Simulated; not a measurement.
# ZrBr: one candidate structure

Aim: relax ZrBr from this start, FeB type (Pnma, No. 62), and see where it ends.

Program: an electronic-structure code. Level of theory: DFT PBE, scalar-relativistic, plane waves, PAW. These are calculated values, not measurements.

### Step 1. Starting point

The structure is orthorhombic, space group Pnma (No. 62). Conventional cell: a = 8.153 Å, b = 4.371 Å, c = 6.013 Å, α = 90.00°, β = 90.00°, γ = 90.00°. Around Zr (site symmetry m) lie 7 Br at 3.14 to 3.31 Å. Around Br (site symmetry m) lie 2 Br at 2.62 Å and 7 Zr at 3.14 to 3.31 Å.

Coordinates:

```xyz
8
Lattice="8.1528 0.0000 0.0000 0.0000 4.3709 0.0000 0.0000 0.0000 6.0134" Properties=species:S:1:pos:R:3 pbc="T T T"
Zr    1.4675    1.0927    0.7517
Zr    6.6853    3.2782    5.2617
Zr    2.6089    3.2782    3.7583
Zr    5.5439    1.0927    2.2550
Br    0.2935    1.0927    3.6681
Br    7.8593    3.2782    2.3452
Br    3.7829    3.2782    0.6615
Br    4.3699    1.0927    5.3519
```

### Step 2. A first look at the start

input.yaml reads:

```yaml
crystal:
  lattice:
    - [8.1528181644, 0.0, 0.0]
    - [0.0, 4.3709194381, 0.0]
    - [0.0, 0.0, 6.013352506]
  atoms:
    - { symbol: Zr, position: [0.18, 0.25, 0.125] }
    - { symbol: Zr, position: [0.82, 0.75, 0.875] }
    - { symbol: Zr, position: [0.32, 0.75, 0.625] }
    - { symbol: Zr, position: [0.68, 0.25, 0.375] }
    - { symbol: Br, position: [0.036, 0.25, 0.61] }
    - { symbol: Br, position: [0.964, 0.75, 0.39] }
    - { symbol: Br, position: [0.464, 0.75, 0.11] }
    - { symbol: Br, position: [0.536, 0.25, 0.89] }
basis:
  ecutwfc: 420
kpoints:
  mp_grid: { grid: [2, 4, 4] }
hamiltonian:
  xc: pbe
scf:
  occupations: { method: gaussian, width: 0.1 }
  lower_state_search: "off"
output:
  forces: true
  stress: true
  eigenvalues: true
```

Launch:

```sh
dft run input.yaml --threads 1 --pin off --max-ram 2560MiB --backend cpu --events-out ev --progress --plain --runs-dir out
```

Output (excerpt; [...] marks lines left out):

```text
[...]
SCF converged after 7 iterations
Free energy (F): -27862.561430 eV
[...]
E sigma→0 (E₀):  -27862.541099 eV
Entropy (-TS):   -0.040662 eV (-5.083 meV/atom)
Fermi energy:    9.987747 eV
[...]
--- Forces (eV/Å), atoms counted from 1 ---
  atom   1  Zr     0.08529347     0.00000000     0.18061650
  atom   2  Zr    -0.08529347    -0.00000000    -0.18061650
  atom   3  Zr    -0.08529347     0.00000000     0.18061650
  atom   4  Zr     0.08529347    -0.00000000    -0.18061650
  atom   5  Br     1.87522645     0.00000000     3.46268986
  atom   6  Br    -1.87522645    -0.00000000    -3.46268986
  atom   7  Br    -1.87522645     0.00000000     3.46268986
  atom   8  Br     1.87522645    -0.00000000    -3.46268986
[...]
--- Stress (GPa, compression-positive) ---
      -13.187225      -0.000000       0.000000
       -0.000000       5.714572       0.000000
        0.000000       0.000000      -6.617290
  P = ⅓ Tr σ = -4.6966 GPa (-46.966 kbar)
--- Band table (eV; the first three rows and the last of 18) ---
[...]
```

Run time: 9.2 s. Hardware: 1 thread of Arm Neoverse V2, shared host; peak memory 0.48 GiB.

From the probe: pressure -4.7 GPa, largest force 3.94 eV/Å, gap on this mesh none (metal). Stress or forces are large, so a loose relaxation on a coarse mesh comes first.

(Continued in part 2 of 4.)
